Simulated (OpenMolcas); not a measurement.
# HF/ANO-R3 (DKH1, RICD fitting) run of Br2 (bromine), part 2 of 2

OpenMolcas 26.06. Earlier steps stand in the parts before.

### 3 The triplet

The input, job.input:

```
>>> EXPORT MOLCAS_PRINT=2
&GATEWAY
Coord
2
bohr
Br     1.83893029    -0.61499247     0.94219855
Br    -1.83893029     0.61499247    -0.94219855
Basis
ANO-R3
Group
NoSym
RICD
&SEWARD
Relativistic
R01O00
Expert
&SCF
UHF
Spin
3
PrOrbitals
0
```

On the command line:

```sh
export MOLCAS_MEM=1860
pymolcas job.input > job.log
```

Log:

```text
--- Start Module: gateway ---

                                              &GATEWAY

                       available to each process: 1.9 GB of memory, 1 thread

++    Symmetry information:
      ---------------------

                    Character Table for C1

                             E
                    a        1  x, y, xy, Rz, z, xz, Ry, yz, Rx, I
--

++    Basis set information:
      ----------------------

      Basis set label: BR.ANO-R...7S6P5D4F2G.

      Electronic valence basis set:
      ------------------
      Associated Effective Charge  35.000000 au
      Associated Actual Charge     35.000000 au
      Nuclear Model: Finite nucleus - Gaussian distribution
        Gaussian exponent, Xi/bohr**(-2):  2.43055E+08

      Shell  nPrim  nBasis  Cartesian Spherical Contaminant
         s      21       7        X
         p      15       6        X
         d       9       5                 X
         f       7       4                 X
         g       5       2                 X
--

++    Molecular structure info:
      -------------------------

                    ************************************************
                    **** Cartesian Coordinates / bohr, angstrom ****
                    ************************************************

     Center  Label                x              y              z                     x              y              z
        1      BR1              1.838930      -0.614992       0.942199              0.973120      -0.325440       0.498590
        2      BR2             -1.838930       0.614992      -0.942199             -0.973120       0.325440      -0.498590
--

            Nuclear Potential Energy            284.11283855 au

--- Stop Module: gateway /rc=_RC_ALL_IS_WELL_ ---
--- Module gateway spent 8 seconds ---

--- Start Module: seward ---

                                              &SEWARD

                       available to each process: 1.9 GB of memory, 1 thread

 ###############################################################################
 ###    WARNING:  EXPERT option is ON!                                       ###
 ###############################################################################
               SEWARD will generate:
                  Multipole Moment integrals up to order  2
                  Kinetic Energy integrals
                  Nuclear Attraction integrals (finite nuclei - Gaussian type)
                  One-Electron Hamiltonian integrals
                  Velocity integrals
                  Relativistic Douglas-Kroll-Hess integrals:
                    - Parametrization         : OPT
                    - DKH order of Hamiltonian: 1
                    - DKH order of Properties : 0
                         - multipole moment operators
                         - electric potential operators
                         - contact operators
                  Orbital angular momentum around ( -0.0000   0.0000  -0.0000 )
                  Velocity quadrupole around ( -0.0000   0.0000  -0.0000 )
                  Atomic mean-field integrals
                  RI decomposed two-electron repulsion integrals stored Cholesky style
                   - acCD auxiliary basis
                   - CD Threshold:   1.00E-04

                   Integrals are discarded if absolute value <: 1.00E-14
                   Integral cutoff threshold is set to       <: 1.00E-16

            Nuclear Potential Energy            284.11283855 au

      Basis set specifications :
      Symmetry species         a
      Basis functions          192

 Post_2Center_RI
 Detected lin. dependences in the auxiliary basis.
 # of AuxBas before l. d. removal:   2868
 # of AuxBas after  l. d. removal:   2754

--- Stop Module: seward /rc=_RC_ALL_IS_WELL_ ---
--- Module seward spent 33 seconds ---

--- Start Module: scf ---

                                                &SCF

                       available to each process: 1.9 GB of memory, 1 thread

++    Input section:
      --------------

      Header of the integral files:

      Cartesian coordinates in angstrom:
      -----------------------------------------------------
      No.  Label        X            Y            Z
      -----------------------------------------------------
       1   BR1        0.97312000  -0.32544000   0.49859000
       2   BR2       -0.97312000   0.32544000  -0.49859000
      -----------------------------------------------------
      Nuclear repulsion energy =  284.11283855
--

++    Orbital specifications:
      -----------------------

      Symmetry species               1
                                     a
      Frozen orbitals                0
      Start temperature = 0.500
      End temperature   = 0.010
      Temperature Factor= 0.460
      Deleted orbitals               0
      Total number of orbitals     192
      Number of basis functions    192
--

      Molecular charge                           0.000

++    Optimization specifications:
      ----------------------------

[... 23 lines left out ...]
++ Convergence information
                               UHF SCF        iterations: Energy and convergence statistics
[... 26 lines left out ...]
       Convergence after  21 Iterations
[... 3 lines left out ...]
 *                                             SCF/KS-DFT Program, Final results                                             *
 *                                                       Final Results                                                       *
[... 87 lines left out ...]
      NBO located      1.000 non-bonded electrons on atom BR2
      NBO located      1.000 non-bonded electrons on atom BR2
      NBO located      1.000 non-bonded electrons on atom BR2
      NBO located      1.000 non-bonded electrons on atom BR2
      NBO located      1.000 non-bonded electrons on atom BR2
      NBO located      1.000 non-bonded electrons on atom BR2
      NBO located      1.000 non-bonded electrons on atom BR2
      NBO located      1.000 non-bonded electrons on atom BR2
      The remaining    4.873 electrons are to be considered as diffuse
--

++    Molecular orbitals:
      -------------------

      Title: Natural orbitals

      Molecular orbitals for symmetry species 1: a

          Orbital            1         2         3         4         5         6         7         8         9        10
          Energy         -501.3305 -501.3300  -67.3609  -67.3299  -58.9420  -58.9383  -58.8536  -58.8525  -58.9870  -58.9870
          Occ. No.          2.0000    2.0000    2.0000    2.0000    2.0000    2.0000    2.0000    2.0000    2.0000    2.0000

[... 191 lines of this table left out ...]
      192 BR2    6g4+      -0.0000   -0.0000    0.0000    0.0000   -0.0000   -0.0000   -0.0000   -0.0000   -0.0000    0.0000

          Orbital           11        12        13        14        15        16        17        18        19        20
          Energy           -7.5416   -7.5426  -10.0354  -10.0002   -7.6602   -6.0709   -7.5993   -7.5893   -3.4109   -5.0358
          Occ. No.          2.0000    2.0000    2.0000    2.0000    2.0000    2.0000    2.0000    2.0000    2.0000    2.0000

[... 191 lines of this table left out ...]
      192 BR2    6g4+       0.0000   -0.0000    0.0000    0.0000    0.0000    0.0000    0.0000    0.0000    0.0000   -0.0000

          Orbital           21        22        23        24        25        26        27        28        29        30
          Energy           -3.1495   -3.1444   -3.1533   -3.1532   -3.1906   -3.1618   -3.1626   -3.1675   -0.5090   -0.4181
          Occ. No.          2.0000    2.0000    2.0000    2.0000    2.0000    2.0000    2.0000    2.0000    1.9997    1.9996

[... 191 lines of this table left out ...]
      192 BR2    6g4+       0.0000    0.0000    0.0000    0.0000   -0.0000    0.0000    0.0000    0.0000    0.0001    0.0000

          Orbital           31        32        33        34        35        36        37        38        39        40
          Energy           -1.1281   -0.9843   -0.5531   -0.4693   -0.1425   -0.2543    0.4515    0.7363    0.7571    0.8746
          Occ. No.          1.9992    1.9987    1.9960    1.9920    1.0000    1.0000    0.0080    0.0040    0.0013    0.0008

[... 191 lines of this table left out ...]
      192 BR2    6g4+       0.0001   -0.0000    0.0001    0.0003   -0.0001   -0.0001    0.0014    0.0010   -0.0000    0.0008

          Orbital           41        42        43        44        45        46        47        48        49        50
          Energy            0.9092    0.8277    1.1390    1.2322    1.2902    1.6755    1.2065    1.2582    1.5028    1.3824
          Occ. No.          0.0004    0.0003    0.0000    0.0000    0.0000    0.0000    0.0000    0.0000    0.0000    0.0000

[... 144 lines of this table left out ...]
      145 BR2    6d2+       0.0023   -0.0085   -0.0914   -0.0891    0.1325   -0.1441    0.0772    0.0907    0.0184    
[... cut ...]
   -0.1221   -0.0321
      121 BR2    7pz       -0.0195    0.0364    0.0200    0.1770    0.0457    0.0583    0.0011    0.0251   -0.0442   -0.0309
      122 BR2    3d2-      -0.0480   -0.0069    0.0033   -0.0004    0.0459   -0.0163   -0.0183    0.0025   -0.0100   -0.0155
[... 69 lines of this table left out ...]
      192 BR2    6g4+      -0.0040   -0.0160    0.0008    0.0191   -0.0182    0.0040    0.0098    0.0009    0.0167    0.0097

          Orbital           81        82        83        84        85        86        87        88        89        90
          Energy           25.0756    2.9951    2.1884    7.6836    8.8204    2.9523    7.8513    1.2712    2.4137    1.2453
          Occ. No.          0.0000    0.0000    0.0000    0.0000    0.0000    0.0000    0.0000    0.0000    0.0000    0.0000

[... 191 lines of this table left out ...]
      192 BR2    6g4+       0.0166   -0.0101    0.0087    0.0096    0.0054    0.0257    0.0013   -0.0003    0.0201    0.0044

          Orbital           91        92        93        94        95        96        97        98        99       100
          Energy           22.6816   16.9512    8.5850    8.1083   24.2203    6.7445    3.3639    7.2270   27.0401    2.4386
          Occ. No.          0.0000    0.0000    0.0000    0.0000    0.0000    0.0000    0.0000    0.0000    0.0000    0.0000

[... 191 lines of this table left out ...]
      192 BR2    6g4+      -0.0011    0.0006    0.0099   -0.0010    0.0181    0.0140    0.0063   -0.0062   -0.0162    0.0003

          Orbital          101       102       103       104       105       106       107       108       109       110
          Energy            7.5161    2.9735    8.8509    3.0954   28.7177   19.3704   25.0905    2.7715    2.2103   19.1002
          Occ. No.          0.0000    0.0000    0.0000    0.0000    0.0000    0.0000    0.0000    0.0000    0.0000    0.0000

[... 191 lines of this table left out ...]
      192 BR2    6g4+      -0.0050   -0.0375    0.0030   -0.0222    0.0155    0.4756    0.0066   -0.0454    0.0057    0.1119

          Orbital          111       112       113       114       115       116       117       118       119       120
          Energy           25.0026   27.7810    8.9244   18.4717   18.0519   18.7853   18.4900   29.6165   18.0517    9.0332
          Occ. No.          0.0000    0.0000    0.0000    0.0000    0.0000    0.0000    0.0000    0.0000    0.0000    0.0000

[... 191 lines of this table left out ...]
      192 BR2    6g4+       0.0034    0.0038   -0.0017    0.2496   -0.0908   -0.1121   -0.2386    0.0594    0.0914   -0.0001

          Orbital          121       122       123       124       125       126       127       128       129
          Energy           18.3451    3.3796   18.1185    7.4762   18.2334   18.2316   18.3916   25.3208   18.3514
          Occ. No.          0.0000    0.0000    0.0000    0.0000    0.0000    0.0000    0.0000    0.0000    0.0000

[... 191 lines of this table left out ...]
      192 BR2    6g4+      -0.1715   -0.0554   -0.1077   -0.0015   -0.2547    0.2493    0.0601   -0.0006    0.0730
--

++    Molecular properties:
      ---------------------

      Charge (e):
                      =   -0.0000
      Dipole Moment (debye):
      Origin of the operator (angstrom)=   -0.0000    0.0000   -0.0000
                   X=  4.2499E-10               Y= -5.3736E-12               Z=  4.9766E-10           Total=  6.5445E-10
      Quadrupole Moment (debye*angstrom):
      Origin of the operator (angstrom)=   -0.0000    0.0000   -0.0000
                  XX= -3.6242E+01              XY=  7.2817E-01              XZ= -1.0748E-01              YY= -3.5411E+01
                  YZ= -6.8403E-01              ZZ= -3.6777E+01
      In traceless form (debye*angstrom)
                  XX= -1.4774E-01              XY=  1.0923E+00              XZ= -1.6122E-01              YY=  1.0984E+00
                  YZ= -1.0260E+00              ZZ= -9.5069E-01
--

--- Stop Module: scf /rc=_RC_ALL_IS_WELL_ ---
--- Module scf spent 1 minute 38 seconds ---

.##################.
.# Happy landing! #.
.##################.

    Timing: Wall=140.77 User=137.72 System=3.03
```

It took 2.4 min on 1 thread of Arm Neoverse V1, shared host; peak memory 0.46 GiB.

### 4 Summary of results

This closing draws on all 2 parts.

Level: HF/ANO-R3 (DKH1, RICD fitting).

| quantity | value |
| --- | --- |
| singlet: total energy | -5222.90940 Eh |
| singlet: dipole moment | 0.00 D |
| singlet: HOMO energy | -11.00 eV |
| singlet: LUMO energy | 0.10 eV |
| singlet: HOMO–LUMO gap | 11.11 eV |
| triplet: total energy | -5222.82402 Eh |
| triplet: dipole moment | 0.00 D |
| triplet: HOMO energy (highest over α and β) | -8.78 eV |
| triplet: LUMO energy (lowest over α and β) | -2.23 eV |
| triplet: ⟨S²⟩ | 2.030 |
| vertical energy of the triplet above the singlet | 2.323 eV |

What this shows: At this shape the triplet lies 2.32 eV (224 kJ/mol) above the singlet.
